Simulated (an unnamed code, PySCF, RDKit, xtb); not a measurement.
# Solving CH5BFSi, step by step, part 2 of 2

Given the formula CH5BFSi (odd number of electrons) and nothing else, which arrangement of the atoms is the most stable in the gas at 298.15 K, and what are its properties?

xtb, the unnamed code and PySCF; isolated molecules.

### Step 10. c894b at MP2/def2-TZVPP

The input, input.yaml:

```yaml
crystal:
  periodic: [false, false, false]
  atoms:
    - {symbol: C, position_ang: [-1.082705, -0.720824, 0.407139]}
    - {symbol: B, position_ang: [0.375467, -0.241021, 0.100882]}
    - {symbol: F, position_ang: [1.368059, -0.672432, 0.886006]}
    - {symbol: Si, position_ang: [0.827863, 0.976156, -1.394985]}
    - {symbol: H, position_ang: [-1.845255, -0.330879, -0.280972]}
    - {symbol: H, position_ang: [-1.119215, -1.824175, 0.382900]}
    - {symbol: H, position_ang: [-1.356421, -0.427810, 1.436049]}
    - {symbol: H, position_ang: [2.197528, 1.461591, -1.721201]}
    - {symbol: H, position_ang: [-0.219289, 1.503946, -2.313754]}
basis:
  gaussian: {orbitals: def2-TZVPP}
magnetization: {spin_polarized: true, initial_magnetization: 1}
correlation: {method: mp2, frozen_orbitals: {H: 0, F: 1, Si: 5, B: 1, C: 1}}
```

Command:

```sh
$ dft run input.yaml --threads 2 --pin off --max-ram 4350MiB --events-out events.jsonl --progress --plain --runs-dir runs
```

The program printed:

```text
Warning: RAYON_NUM_THREADS=2 ignored (pool sized by the plan → 2); use --threads N
Functional definition: HF
  name "HF"
  exchange = exact_x
  correlation = 0
1212 factors; integrals over basis functions are off by at most 1.0e-3 eV
mean field evaluation 1: about -12348.8858 eV, gradient 2.4e1 eV
mean field evaluation 2: about -12348.8884 eV, gradient 2.4e1 eV
mean field evaluation 4: about -12351.9824 eV, gradient 2.8e0 eV
mean field evaluation 8: about -12352.0661 eV, gradient 1.9e-1 eV
mean field -12352.06732013 eV, -453.9301014829 hartree, gradient 4.5e-6 eV, S^2 0.767664; 0 other end points of the search recorded, 0 dependent functions left out
8 core orbitals not correlated: weight in the atoms' cores, before any rotation towards them, 1.000 or more for the frozen orbitals, at most 0.000 for the correlated occupied ones
reference -12352.06732013 eV, -453.9301014829 hartree; 12, 11 occupied and 185, 186 virtual orbitals, 1212 factors
second order -17.10661792 eV of doubles, -0.00000000 eV of singles
Total energy: -12369.17393806 eV, -454.5587580963 hartree
```

It took 4.5 s on 2 threads of Arm Neoverse V1, shared host.

### Step 11. c487a at CCSD(T)/def2-SVP

The input, input.yaml:

```yaml
crystal:
  periodic: [false, false, false]
  atoms:
    - symbol: C
      position_ang: [-1.211609, 0.945196, 1.809513]
    - symbol: B
      position_ang: [-0.514489, 1.658457, 0.621429]
    - symbol: F
      position_ang: [-1.246186, 2.196101, -0.349394]
    - symbol: Si
      position_ang: [-1.245626, -0.884070, 1.311184]
    - symbol: H
      position_ang: [0.689385, 1.716663, 0.492181]
    - symbol: H
      position_ang: [-0.629501, 1.009836, 2.741339]
    - symbol: H
      position_ang: [-2.247327, 1.281708, 1.971343]
    - symbol: H
      position_ang: [-1.988849, -1.098915, 0.030499]
    - symbol: H
      position_ang: [0.132709, -1.456629, 1.206549]
basis:
  gaussian: {orbitals: def2-SVP}
scf: {omitted_lower_state_checks: [cluster_reference]}
correlation: {method: ccsd_t, frozen_orbitals: {H: 0, F: 1, Si: 5, B: 1, C: 1}}
magnetization: {spin_polarized: true, initial_magnetization: 1}
```

Command:

```sh
$ dft run input.yaml --threads 2 --pin off --max-ram 4350MiB --events-out events.jsonl --progress --plain --runs-dir runs
```

The program printed, shortened:

```text
Warning: RAYON_NUM_THREADS=2 ignored (pool sized by the plan → 2); use --threads N
[... 2 set-up lines as earlier in the session ...]
[...]
844 factors; integrals over basis functions are off by at most 1.4e-3 eV
[...]
mean field -12344.13794160 eV, -453.6387021966 hartree, gradient 2.4e-6 eV, S^2 0.754923; 0 other end points of the search recorded, 0 dependent functions left out
8 core orbitals not correlated: weight in the atoms' cores, before any rotation towards them, 1.000 or more for the frozen orbitals, at most 0.000 for the correlated occupied ones
reference -12344.13794160 eV, -453.6387021966 hartree; 12, 11 occupied and 65, 66 virtual orbitals, 844 factors
second order -13.42172652 eV of doubles, -0.00000000 eV of singles
cycle   1  -14.13688312 eV  change   -7.2e-1 eV  update   9.2e-2
[...]
cycle  10  -14.62202664 eV  change    1.4e-5 eV  update   2.5e-5
perturbative correction -0.36048137 eV, -0.0132474459 hartree
Total energy: -12359.12044960 eV, -454.1892992103 hartree
Checks for a lower state left out: cluster_reference
```

Wall time 10 s (2 threads of Arm Neoverse V1, shared host).

### Step 12. The ranking

Energies in kcal/mol from c487a; G adds the thermal terms to the CCSD(T)/def2-SVP + MP2/def2-TZVPP - MP2/def2-SVP energy.

| label | SMILES | spin | PBE0-D3(BJ)/def2-SVP | HF/def2-SVP | MP2/def2-SVP | CCSD(T)/def2-SVP + MP2/def2-TZVPP - MP2/def2-SVP | G | share at equilibrium | T1 |
| --- | --- | --- | --- | --- | --- | --- | --- | --- | --- |
| c487a | FBC[SiH2] | doublet | 0.0 | 0.0 | 0.0 | 0.0 | 0.0 | 79.0 % | 0.014 |
| c231b | FBC[SiH2] | doublet | 1.8 | 0.2 | 1.2 | 1.4 | 0.9 | 16.3 % | 0.013 |
| c894b | CB(F)[SiH2] | doublet | -0.4 | 3.7 | 2.9 | 2.0 | 1.7 | 4.7 % | 0.014 |
| c923 | C[SiH]BF | doublet | 4.9 | 10.1 | 8.8 | 5.9 | 6.7 | < 0.1 % | 0.014 |

Lowest found: c487a, `FBC[SiH2]`, a doublet of point group C1. Bond lengths: C1–B2 1.551 Å, B2–F3 1.329 Å, C1–Si4 1.896 Å, B2–H5 1.212 Å, C1–H6 1.101 Å, C1–H7 1.101 Å, Si4–H8 1.496 Å, Si4–H9 1.496 Å. Some angles: C1–B2–F3 119.9°, B2–C1–Si4 104.5°, C1–B2–H5 123.4°, F3–B2–H5 116.7°, B2–C1–H6 112.6°, B2–C1–H7 113.3°, Si4–C1–H6 106.8°, Si4–C1–H7 108.5°, C1–Si4–H8 111.9°, C1–Si4–H9 111.8°.

```xyz
9

C    -1.2116    0.9452    1.8095
B    -0.5145    1.6585    0.6214
F    -1.2462    2.1961   -0.3494
Si   -1.2456   -0.8841    1.3112
H     0.6894    1.7167    0.4922
H    -0.6295    1.0098    2.7413
H    -2.2473    1.2817    1.9713
H    -1.9888   -1.0989    0.0305
H     0.1327   -1.4566    1.2065
```

### Step 13. Density, orbitals and dipole (PBE0/def2-TZVPD)

Edit input.yaml of step 11 so:

```diff
@@ -22,5 +22,11 @@
 basis:
-  gaussian: {orbitals: def2-SVP}
-scf: {omitted_lower_state_checks: [cluster_reference]}
-correlation: {method: ccsd_t, frozen_orbitals: {H: 0, F: 1, Si: 5, B: 1, C: 1}}
-magnetization: {spin_polarized: true, initial_magnetization: 1}
+  gaussian:
+    orbitals: def2-TZVPD
+magnetization:
+  spin_polarized: true
+  initial_magnetization: 1
+hamiltonian:
+  xc: pbe0
+output:
+  forces: true
+  orbitals: {seedname: orbitals}
```

Command:

```sh
$ dft run input.yaml --threads 2 --pin off --max-ram 4350MiB --events-out events.jsonl --progress --plain --runs-dir runs
```

The program printed, shortened:

```text
Warning: RAYON_NUM_THREADS=2 ignored (pool sized by the plan → 2); use --threads N
[... 2 set-up lines as earlier in the session ...]
[...]
1087 factors; their error is unknown
[...]
mean field -12383.33130379 eV, -455.0790316910 hartree, gradient 7.9e-5 eV, S^2 0.753665; 0 other end points of the search recorded, 0 dependent functions left out
[...]
reference -12383.33134543 eV, -455.0790332212 hartree; 20, 19 occupied and 182, 183 virtual orbitals, 1087 factors
Total energy: -12383.33134543 eV, -455.0790332212 hartree
Atom 0 at    -1.211609     0.945196     1.809513 Å, force    -0.042278     0.068600     0.089562 eV/Å
Atom 1 at    -0.514489     1.658457     0.621429 Å, force     0.250813    -0.043411     0.083253 eV/Å
Atom 2 at    -1.246186     2.196101    -0.349394 Å, force    -0.022083     0.007132    -0.011388 eV/Å
Atom 3 at    -1.245626    -0.884070     1.311184 Å, force     0.032432     0.018564    -0.058527 eV/Å
Atom 4 at     0.689385     1.716663     0.492181 Å, force    -0.275509    -0.009118     0.035064 eV/Å
Atom 5 at    -0.629501     1.009836     2.741339 Å, force    -0.153007    -0.025098    -0.227423 eV/Å
Atom 6 at    -2.247327     1.281708     1.971343 Å, force     0.256621    -0.096994    -0.024010 eV/Å
Atom 7 at    -1.988849    -1.098915     0.030499 Å, force     0.070892     0.024167     0.109222 eV/Å
Atom 8 at     0.132709    -1.456629     1.206549 Å, force    -0.117881     0.056156     0.004247 eV/Å
Dipole moment:    -0.003890    -0.082640     0.302289 e Å
```

It took 8.1 s on 2 threads of Arm Neoverse V1, shared host.

### Step 14. Frequencies after a tight-binding relaxation (GFN2-xTB)

The input, start.xyz:

```xyz
9
c487a
C     -1.211609     0.945196     1.809513
B     -0.514489     1.658457     0.621429
F     -1.246186     2.196101    -0.349394
Si    -1.245626    -0.884070     1.311184
H      0.689385     1.716663     0.492181
H     -0.629501     1.009836     2.741339
H     -2.247327     1.281708     1.971343
H     -1.988849    -1.098915     0.030499
H      0.132709    -1.456629     1.206549
```

Command:

```sh
$ xtb start.xyz --gfn 2 --ohess tight --uhf 1
```

The program printed, shortened:

```text
* xtb version 6.7.1
[...]
          :  # basis functions                  27          :
[...]
          :  # electrons                        23          :
[...]
          :  Hamiltonian                  GFN2-xTB          :
[...]
          :  net charge                          0          :
          :  unpaired electrons                  1          :
[...]
   *** convergence criteria satisfied after 14 iterations ***
[...]
   *** GEOMETRY OPTIMIZATION CONVERGED AFTER 11 ITERATIONS ***
[...]
   *** convergence criteria satisfied after 3 iterations ***
[...]
         ::                     SUMMARY                     ::
         :::::::::::::::::::::::::::::::::::::::::::::::::::::
         :: total energy             -12.367742511126 Eh    ::
         :: gradient norm              0.000127649089 Eh/a0 ::
         :: HOMO-LUMO gap              2.014982664021 eV    ::
         ::.................................................::
         :: SCC energy               -12.472127665401 Eh    ::
         :: -> isotropic ES            0.045822504097 Eh    ::
         :: -> anisotropic ES         -0.000667820839 Eh    ::
         :: -> anisotropic XC         -0.000404712497 Eh    ::
         :: -> dispersion             -0.004714509548 Eh    ::
         :: repulsion energy           0.104385154276 Eh    ::
         :: add. restraining           0.000000000000 Eh    ::
         :: total charge               0.000000000000 e     ::
         :::::::::::::::::::::::::::::::::::::::::::::::::::::
[...]
        12        1.0000           -0.2879568              -7.8357 (HOMO)
        13                         -0.2139077              -5.8207 (LUMO)
[...]
molecular dipole:
                 x           y           z       tot (Debye)
 q only:       -0.060      -0.940       0.709
   full:        0.035      -0.455       0.492       1.705
molecular quadrupole (traceless):
[...]
          | TOTAL ENERGY              -12.367742511128 Eh   |
          | TOTAL ENTHALPY            -12.304216670079 Eh   |
          | TOTAL FREE ENERGY         -12.340465482141 Eh   |
          | GRADIENT NORM               0.000127674093 Eh/α |
[...]
```

### Step 15. Electronic excitations (TD-CAM-B3LYP/def2-SVPD)

The input, job.py:

```python
from pyscf import gto, dft, tdscf

system = gto.Mole()
system.atom = [
    ('C', (-1.211609, 0.945196, 1.809513)),
    ('B', (-0.514489, 1.658457, 0.621429)),
    ('F', (-1.246186, 2.196101, -0.349394)),
    ('Si', (-1.245626, -0.884070, 1.311184)),
    ('H', (0.689385, 1.716663, 0.492181)),
    ('H', (-0.629501, 1.009836, 2.741339)),
    ('H', (-2.247327, 1.281708, 1.971343)),
    ('H', (-1.988849, -1.098915, 0.030499)),
    ('H', (0.132709, -1.456629, 1.206549)),
]
system.max_memory = 3100
system.verbose = 3
system.basis = 'def2-svpd'
system.charge = 0
system.spin = 1
system.build()

mf = dft.UKS(system, xc='cam-b3lyp')
mf = mf.density_fit(auxbasis='def2-universal-jkfit')
mf.grids.level = 2
mf.max_cycle = 100
mf.kernel()
if not mf.converged:
    mf = mf.newton().run(mf.mo_coeff, mf.mo_occ)

e_tot = mf.e_tot
print('E = %.10f Eh' % e_tot)

td = tdscf.TDA(mf)
td.nstates = 5
td.kernel()
td.analyze()
roots = td.e * 27.211386
osc = td.oscillator_strength()
print('state   eV      nm      f')
for i, (w, f) in enumerate(zip(roots, osc), 1):
    print('%3d %9.4f %8.1f %9.5f' % (i, w, 1239.842 / w, f))
```

Command:

```sh
$ OMP_NUM_THREADS=2 python job.py
```

The program printed:

```text
WARN: HOMO -0.162323974686503 >= LUMO -0.162323974686502

converged SCF energy = -455.037434916484  <S^2> = 0.75267164  2S+1 = 2.0026699
E = -455.0374349165 Eh
Excitation energies (eV)
[4.66182535 4.8613335  5.13794657 5.20058992 5.5721648 ]

** Excitation energies and oscillator strengths **
state   eV      nm      f
  1    4.6618    266.0   0.06343
  2    4.8613    255.0   0.08756
  3    5.1379    241.3   0.00362
  4    5.2006    238.4   0.04849
  5    5.5722    222.5   0.00519
```

The roots found:

| excited state | energy (eV) | strength |
| --- | --- | --- |
| 1 | 4.662 | 0.0634 |
| 2 | 4.861 | 0.0876 |
| 3 | 5.138 | 0.0036 |
| 4 | 5.201 | 0.0485 |
| 5 | 5.572 | 0.0052 |

### Step 16. The cation at the same geometry (PBE0/def2-TZVPD)

Edit input.yaml of step 13 so:

```diff
@@ -22,11 +22,4 @@
 basis:
-  gaussian:
-    orbitals: def2-TZVPD
-magnetization:
-  spin_polarized: true
-  initial_magnetization: 1
-hamiltonian:
-  xc: pbe0
-output:
-  forces: true
-  orbitals: {seedname: orbitals}
+  gaussian: {orbitals: def2-TZVPD}
+total_charge: 1
+hamiltonian: {xc: pbe0}
```

Command:

```sh
$ dft run input.yaml --threads 2 --pin off --max-ram 4350MiB --events-out events.jsonl --progress --plain --runs-dir runs
```

The program printed:

```text
Warning: RAYON_NUM_THREADS=2 ignored (pool sized by the plan → 2); use --threads N
[... 2 set-up lines as earlier in the session ...]
  parameter a = 0.25
  parameter kappa = 0.804
  parameter beta = 0.06672455060314922
  exchange = (1 - a)*pbe_x(kappa = kappa, mu = beta*pi^2/3) + a*exact_x
  correlation = pbe_c(beta = beta)
1087 factors; their error is unknown
mean field evaluation 1: about -12361.0545 eV, gradient 8.4e1 eV
mean field evaluation 2: about -12293.4349 eV, gradient 1.7e2 eV
mean field evaluation 4: about -12374.4214 eV, gradient 1.2e1 eV
mean field evaluation 8: about -12374.9154 eV, gradient 3.0e-1 eV
mean field evaluation 16: about -12374.9147 eV, gradient 5.7e-4 eV
mean field -12374.91472750 eV, -454.7697282170 hartree, gradient 2.2e-5 eV, S^2 0.000000; 0 other end points of the search recorded, 0 dependent functions left out
reference -12374.91476432 eV, -454.7697295702 hartree; 19, 19 occupied and 183, 183 virtual orbitals, 1087 factors
Total energy: -12374.91476432 eV, -454.7697295702 hartree
```

It took 3.6 s on 2 threads of Arm Neoverse V1, shared host.

Difference from the parent: 8.42 eV. Only this spin of the product was run; a higher spin can lie lower.

### Step 17. The anion at the same geometry (PBE0/def2-TZVPD)

The input, input.yaml:

```yaml
crystal:
  periodic: [false, false, false]
  atoms:
    - {symbol: C, position_ang: [-1.211609, 0.945196, 1.809513]}
    - {symbol: B, position_ang: [-0.514489, 1.658457, 0.621429]}
    - {symbol: F, position_ang: [-1.246186, 2.196101, -0.349394]}
    - {symbol: Si, position_ang: [-1.245626, -0.884070, 1.311184]}
    - {symbol: H, position_ang: [0.689385, 1.716663, 0.492181]}
    - {symbol: H, position_ang: [-0.629501, 1.009836, 2.741339]}
    - {symbol: H, position_ang: [-2.247327, 1.281708, 1.971343]}
    - {symbol: H, position_ang: [-1.988849, -1.098915, 0.030499]}
    - {symbol: H, position_ang: [0.132709, -1.456629, 1.206549]}
basis:
  gaussian:
    orbitals: def2-TZVPD
total_charge: -1
hamiltonian:
  xc: pbe0
scf:
  lower_state_search: "off"
```

Command:

```sh
$ dft run input.yaml --threads 2 --pin off --max-ram 4350MiB --events-out events.jsonl --progress --plain --runs-dir runs
```

The program printed, shortened:

```text
Warning: RAYON_NUM_THREADS=2 ignored (pool sized by the plan → 2); use --threads N
[... 2 set-up lines as earlier in the session ...]
[...]
1087 factors; their error is unknown
[...]
mean field -12384.39476398 eV, -455.1181131318 hartree, gradient 2.4e-6 eV, S^2 0.000000; 0 other end points of the search recorded, 0 dependent functions left out
reference -12384.39481558 eV, -455.1181150283 hartree; 20, 20 occupied and 182, 182 virtual orbitals, 1087 factors
Total energy: -12384.39481558 eV, -455.1181150283 hartree
Checks for a lower state left out: stability, starts, cluster_reference, orbital_swaps, neighbouring_geometries, increment
```

Wall time 2.2 s (2 threads of Arm Neoverse V1, shared host).

Parent less the species with the added electron: 1.06 eV.

### Step 18. The quartet at the same geometry (PBE0/def2-TZVPD)

Edit input.yaml of step 17 so:

```diff
@@ -13,8 +13,4 @@
 basis:
-  gaussian:
-    orbitals: def2-TZVPD
-total_charge: -1
-hamiltonian:
-  xc: pbe0
-scf:
-  lower_state_search: "off"
+  gaussian: {orbitals: def2-TZVPD}
+magnetization: {spin_polarized: true, initial_magnetization: 3}
+hamiltonian: {xc: pbe0}
```

Command:

```sh
$ dft run input.yaml --threads 2 --pin off --max-ram 4350MiB --events-out events.jsonl --progress --plain --runs-dir runs
```

The program printed, shortened:

```text
Warning: RAYON_NUM_THREADS=2 ignored (pool sized by the plan → 2); use --threads N
[... 7 set-up lines as earlier in the session ...]
1087 factors; their error is unknown
mean field evaluation 1: about -12364.2813 eV, gradient 4.5e1 eV
mean field evaluation 2: about -12279.5453 eV, gradient 1.1e2 eV
mean field evaluation 4: about -12371.3165 eV, gradient 2.6e1 eV
mean field evaluation 8: about -12377.2138 eV, gradient 1.6e0 eV
mean field evaluation 16: about -12377.2460 eV, gradient 6.7e-3 eV
mean field -12377.24597938 eV, -454.8554001435 hartree, gradient 4.7e-5 eV, S^2 3.757225; 2 other end points of the search recorded, 0 dependent functions left out
reference -12377.24603171 eV, -454.8554020668 hartree; 21, 18 occupied and 181, 184 virtual orbitals, 1087 factors
Total energy: -12377.24603171 eV, -454.8554020668 hartree
```

Run time: 9.3 s. Hardware: 2 threads of Arm Neoverse V1, shared host.

It lies 6.09 eV above the doublet.

### Step 19. Stability of the SCF solution (PBE0/def2-SVP)

The input, input.xyz:

```xyz
9

C     -1.211609     0.945196     1.809513
B     -0.514489     1.658457     0.621429
F     -1.246186     2.196101    -0.349394
Si    -1.245626    -0.884070     1.311184
H      0.689385     1.716663     0.492181
H     -0.629501     1.009836     2.741339
H     -2.247327     1.281708     1.971343
H     -1.988849    -1.098915     0.030499
H      0.132709    -1.456629     1.206549
```

The input, calc.py:

```python
# FBC[SiH2]
from pyscf import gto, dft

mol = gto.M(
    atom='input.xyz',
    basis='def2-svp',
    spin=1,
    charge=0,
    max_memory=3100,
    verbose=3,
)

myscf = dft.UKS(mol, xc='pbe0')
myscf = myscf.density_fit(auxbasis='def2-universal-jkfit')
myscf.max_cycle = 100
myscf.grids.level = 3
myscf.kernel()
if not myscf.converged:
    myscf = myscf.newton().run(myscf.mo_coeff, myscf.mo_occ)

e_final = myscf.e_tot
print('Final energy', e_final)
mo_i, mo_e, stable_i, stable_e = myscf.stability(internal=True, external=True, return_status=True)
print('stable: internal', stable_i, 'external', stable_e)
```

Command:

```sh
$ OMP_NUM_THREADS=2 python calc.py
```

The program printed:

```text
WARN: HOMO -0.17632572636332 >= LUMO -0.17632572636332

converged SCF energy = -454.786093626755  <S^2> = 0.75291851  2S+1 = 2.0029164
Final energy -454.78609362675525
<class 'pyscf.df.df_jk.DFUKS'> wavefunction is stable in the internal stability analysis
<class 'pyscf.df.df_jk.DFUKS'> wavefunction is stable in the real -> complex stability analysis
<class 'pyscf.df.df_jk.DFUKS'> wavefunction has an UHF/UKS -> GHF/GKS instability
stable: internal True external False
```

The stability test raises a flag; for an open shell a flag towards a general spinor solution can be the free rotation of the spin.

### Step 20. Summary of results

This closing draws on all 2 parts.

| quantity | value |
| --- | --- |
| lowest structure found | FBC[SiH2], doublet, C1 |
| next finalist | FBC[SiH2], doublet, 0.9 kcal/mol higher in G |
| share at equilibrium, among the finalists | 79.0 % |
| funnel | 114 starts, 54 minima at GFN2-xTB, 17 screening runs, 6 relaxed, 4 ranked |
| harmonic wavenumbers, lowest and highest (PBE0-D3(BJ)/def2-SVP) | 96 and 3175 cm⁻¹ |
| rotational constants, same geometry | 0.4598, 0.09926, 0.09143 cm⁻¹ |
| dipole moment (PBE0/def2-TZVPD) | 1.51 D |
| HOMO energy (highest over α and β) (PBE0/def2-TZVPD) | -6.24 eV |
| LUMO energy (lowest over α and β) (PBE0/def2-TZVPD) | -2.71 eV |
| lowest excitation (TD-CAM-B3LYP/def2-SVPD) | 4.66 eV (f = 0.063) |
| strongest of the states computed, same level | 4.86 eV (f = 0.088) |
| vertical ionisation energy (to the singlet cation) | 8.42 eV |
| vertical electron affinity | 1.06 eV |
| vertical quartet less doublet | +6.09 eV |

In words: The lowest structure found is `FBC[SiH2]`. The next finalist is drawn with the same bonds. At 0.9 kcal/mol the two aren't resolved. HF/def2-SVP and MP2/def2-SVP already put its bonding pattern lowest among the structures in one piece; PBE0-D3(BJ)/def2-SVP favours the doublet CB(F)[SiH2]. 3 minima inside the window were never screened. The stability test raises a flag; for an open shell a flag towards a general spinor solution can be the free rotation of the spin. The search is not exhaustive (a finite list of starts, one conformer a finalist), so a lower isomer can't be ruled out. Patterns outside the rules of the enumeration were met only by chance.
